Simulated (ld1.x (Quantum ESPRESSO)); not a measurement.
# A TM potential for actinium, from input to tests

Aim: build the potential from the settings below, then test how well it stands in for the atom: other configurations, scattering, ghost states and the plane-wave cutoff that it needs.

Method: ld1.x (Quantum ESPRESSO) 7.5, PBE, scalar-relativistic.

**1. Settings**

The settings as typed:

| Property | Result |
| --- | --- |
| element | actinium (Ac, Z = 89) |
| type | norm-conserving Troullier–Martins (Kleinman–Bylander form) |
| frozen core | [Rn] |
| valence charge | 3 |
| reference configuration | 5f0 6d1 7s1 7p1 |
| partial waves | 7s (bound): rc 2.75 bohr; 7p (bound): rc 3.50 bohr; 6d (bound): rc 4.20 bohr; 5f (bound, empty): rc 1.65 bohr |
| local potential | all-electron potential smoothed inside 1.60 bohr (lloc = -1) |
| core correction | not asked for |

**2. Generation**

Ac.in reads:

```
 &input
   title='Ac', zed=89., rel=1, dft='PBE', iswitch=3,
   config='[Rn] 5f0 6d1 7s1 7p1',
   nld=4, rlderiv=4.55, eminld=-2.0, emaxld=5.0, deld=0.02
 /
 &inputp
   pseudotype=2, tm=.true., lloc=-1, rcloc=1.60,
   nlcc=.false.,
   file_pseudopw='Ac.UPF', file_wfcaegen='ae.wfc', file_wfcncgen='nc.wfc', file_beta='beta', file_chi='chi'
 /
4
7S  1  0   1.00   0.00  2.75  2.75  0.0
7P  2  1   1.00   0.00  3.50  3.50  0.0
6D  3  2   1.00   0.00  4.20  4.20  0.0
5F  4  3   0.00   0.00  1.65  1.65  0.0
 &test
   configts(1)='5f0 6d1 7s1 7p1'
 /
```

On the command line:

```
ld1.x < Ac.in > Ac.out
```

Output in Ac.out (without the banner and most projector matrices):

```text
     Program LD1 v.7.5
     --------------------------- All-electron run ----------------------------

     Ac
     scalar relativistic calculation

     atomic number is 89.00
     dft =PBE   lsd =0 sic =0 latt =0  beta=0.20 tr2=1.0E-14
     Exchange-correlation= PBE
                           (   1   4   3   4   0   0   0)
     mesh =1289 r(mesh) = 100.62127 a.u. xmin = -7.00 dx = 0.01250
     1 Ry =  13.60569312 eV, c = 137.03599908

     n l     nl                  e(Ry)          e(Ha)          e(eV)
     1 0     1S 1( 2.00)     -7873.6154     -3936.8077   -107125.9954
     2 0     2S 1( 2.00)     -1453.5909      -726.7954    -19777.1117
     2 1     2P 1( 6.00)     -1220.0238      -610.0119    -16599.2697
     3 0     3S 1( 2.00)      -362.5519      -181.2760     -4932.7703
     3 1     3P 1( 6.00)      -297.1749      -148.5875     -4043.2708
     4 0     4S 1( 2.00)       -90.1605       -45.0803     -1226.6967
     4 1     4P 1( 6.00)       -68.7884       -34.3942      -935.9135
     3 2     3D 1(10.00)      -237.7201      -118.8600     -3234.3465
     5 0     5S 1( 2.00)       -19.4120        -9.7060      -264.1139
     5 1     5P 1( 6.00)       -12.9696        -6.4848      -176.4601
     4 2     4D 1(10.00)       -46.3467       -23.1734      -630.5791
     6 0     6S 1( 2.00)        -3.0798        -1.5399       -41.9021
     5 2     5D 1(10.00)        -5.9865        -2.9932       -81.4501
     4 3     4F 1(14.00)       -22.2036       -11.1018      -302.0947
     6 1     6P 1( 6.00)        -1.5730        -0.7865       -21.4023
     5 3     5F 1( 0.00)        -0.0860        -0.0430        -1.1705
     6 2     6D 1( 1.00)        -0.2347        -0.1173        -3.1932
     7 0     7S 1( 1.00)        -0.3447        -0.1724        -4.6899
     7 1     7P 1( 1.00)        -0.1303        -0.0651        -1.7727

     final scf error:  8.4E-15 reached in  31 iterations

     Etot =  -51407.553484 Ry,  -25703.776742 Ha, -699435.396901 eV

     Ekin =   59735.128975 Ry,   29867.564488 Ha,  812737.833499 eV
     Encl = -129515.658417 Ry,  -64757.829209 Ha,-1762150.303046 eV
     Eh   =   19262.474612 Ry,    9631.237306 Ha,  262079.318365 eV
     Exc  =    -889.498654 Ry,    -444.749327 Ha,  -12102.245719 eV

     normalization and overlap integrals

     s(1S/1S) =  1.000000  <r> =   0.0143  <r2> =    0.0003  r(max) =   0.0086
     s(2S/2S) =  1.000000  <r> =   0.0602  <r2> =    0.0043  r(max) =   0.0510
     s(2P/2P) =  1.000000  <r> =   0.0556  <r2> =    0.0038  r(max) =   0.0428
     s(3S/3S) =  1.000000  <r> =   0.1552  <r2> =    0.0276  r(max) =   0.1439
     s(3P/3P) =  1.000000  <r> =   0.1588  <r2> =    0.0293  r(max) =   0.1457
     s(4S/4S) =  1.000000  <r> =   0.3376  <r2> =    0.1286  r(max) =   0.3203
     s(4P/4P) =  1.000000  <r> =   0.3625  <r2> =    0.1492  r(max) =   0.3409
     s(3D/3D) =  1.000000  <r> =   0.1442  <r2> =    0.0243  r(max) =   0.1193
     s(5S/5S) =  1.000000  <r> =   0.7139  <r2> =    0.5696  r(max) =   0.6780
     s(5P/5P) =  1.000000  <r> =   0.8046  <r2> =    0.7266  r(max) =   0.7493
     s(4D/4D) =  1.000000  <r> =   0.3773  <r2> =    0.1639  r(max) =   0.3452
     s(6S/6S) =  1.000000  <r> =   1.5987  <r2> =    2.8544  r(max) =   1.4533
     s(5D/5D) =  1.000000  <r> =   0.9606  <r2> =    1.0494  r(max) =   0.8597
     s(4F/4F) =  1.000000  <r> =   0.3787  <r2> =    0.1688  r(max) =   0.3009
     s(6P/6P) =  1.000000  <r> =   1.9688  <r2> =    4.3601  r(max) =   1.7531
     s(5F/5F) =  1.000000  <r> =   2.0349  <r2> =    5.7221  r(max) =   1.2666
     s(6D/6D) =  1.000000  <r> =   3.4040  <r2> =   13.7241  r(max) =   2.5828
     s(7S/7S) =  1.000000  <r> =   4.2587  <r2> =   20.4329  r(max) =   3.7112
     s(7P/7P) =  1.000000  <r> =   6.0400  <r2> =   41.3928  r(max) =   5.1365

     ------------------------ End of All-electron run ------------------------

     --------------------- Generating NC pseudopotential ---------------------

      Generating local potential from pseudized AE potential:
      Matching radius rcloc =   1.6000

      Local pseudo, rcloc= 1.586 Estimated cut-off energy=     9.81 Ry

      Wfc   7S  rcut= 2.749  Using Troullier-Martins method

      Wfc   7P  rcut= 3.530  Using Troullier-Martins method

      Wfc   6D  rcut= 4.205  Using Troullier-Martins method

      Wfc   5F  rcut= 1.668  Using Troullier-Martins method

     ------------------- End of pseudopotential generation -------------------

     [... the all-electron block is printed once more ...]


     Computing logarithmic derivative in   4.56142
     Computing logarithmic derivative in   4.56142
     Computing the partial wave expansion
     R is outside the sphere for l=    0 j= 0.00
     R is outside the sphere for l=    1 j= 0.00
     R is outside the sphere for l=    2 j= 0.00
     R is outside the sphere for l=    3 j= 0.00

     ---------------------- Testing the pseudopotential ----------------------

     Ac
     scalar relativistic calculation

     atomic number is 89.00   valence charge is  3.00
     dft =PBE   lsd =0 sic =0 latt =0  beta=0.20 tr2=1.0E-14
     mesh =1289 r(mesh) = 100.62127 xmin = -7.00 dx = 0.01250

     n l     nl             e AE (Ry)        e PS (Ry)    De AE-PS (Ry)
     4 3     5F   1( 0.00)       -0.08603       -0.08600       -0.00002
     3 2     6D   1( 1.00)       -0.23470       -0.23470        0.00000
     1 0     7S   1( 1.00)       -0.34470       -0.34470       -0.00000
     2 1     7P   1( 1.00)       -0.13029       -0.13029       -0.00000

     eps = 7.8E-16  iter =  6

     Etot =  -51407.553484 Ry,  -25703.776742 Ha, -699435.396901 eV
     Etotps =    -2.273158 Ry,      -1.136579 Ha,     -30.927897 eV

     Ekin =       1.540977 Ry,       0.770488 Ha,      20.966055 eV
     Encl =      -6.060988 Ry,      -3.030494 Ha,     -82.463940 eV
     Ehrt =       1.787651 Ry,       0.893825 Ha,      24.322226 eV
     Ecxc =      -0.764173 Ry,      -0.382086 Ha,     -10.397097 eV
     Epseu=       1.223375 Ry,       0.611687 Ha,      16.644860 eV

     ---------------------- End of pseudopotential test ----------------------
```

Wall time 4.7 s (1 thread of Neoverse-V1, shared host). (Generation and the later configuration tests together.)

All-electron and pseudo partial waves u(r) = r·R(r), from the program's wave files:

```csv
r (bohr),6d AE,6d PS,7p AE,7p PS
0.210,0.1013,0.0016,-0.0424,0.0116
0.420,0.0299,0.0127,0.0098,0.0426
0.630,-0.2286,0.0405,0.1237,0.0825
0.840,-0.2455,0.0887,0.0540,0.1183
1.050,-0.1046,0.1565,-0.0711,0.1403
1.260,0.0797,0.2385,-0.1643,0.1459
1.470,0.2493,0.3262,-0.2039,0.1392
1.680,0.3836,0.4103,-0.1964,0.1275
1.890,0.4795,0.4824,-0.1558,0.1171
2.100,0.5412,0.5367,-0.0953,0.1124
2.310,0.5754,0.5713,-0.0254,0.1158
2.520,0.5887,0.5871,0.0465,0.1294
2.730,0.5869,0.5873,0.1160,0.1551
2.940,0.5747,0.5758,0.1802,0.1930
3.150,0.5556,0.5565,0.2378,0.2399
3.360,0.5321,0.5326,0.2883,0.2884
3.570,0.5061,0.5063,0.3317,0.3317
3.780,0.4788,0.4789,0.3681,0.3681
3.990,0.4511,0.4511,0.3980,0.3980
4.200,0.4234,0.4234,0.4217,0.4217
4.410,0.3961,0.3961,0.4396,0.4396
4.620,0.3695,0.3695,0.4523,0.4523
4.830,0.3438,0.3438,0.4603,0.4603
5.040,0.3190,0.3190,0.4639,0.4639
5.250,0.2954,0.2954,0.4639,0.4639
5.460,0.2729,0.2729,0.4606,0.4606
```

(Part 1 of 2 ends here.)
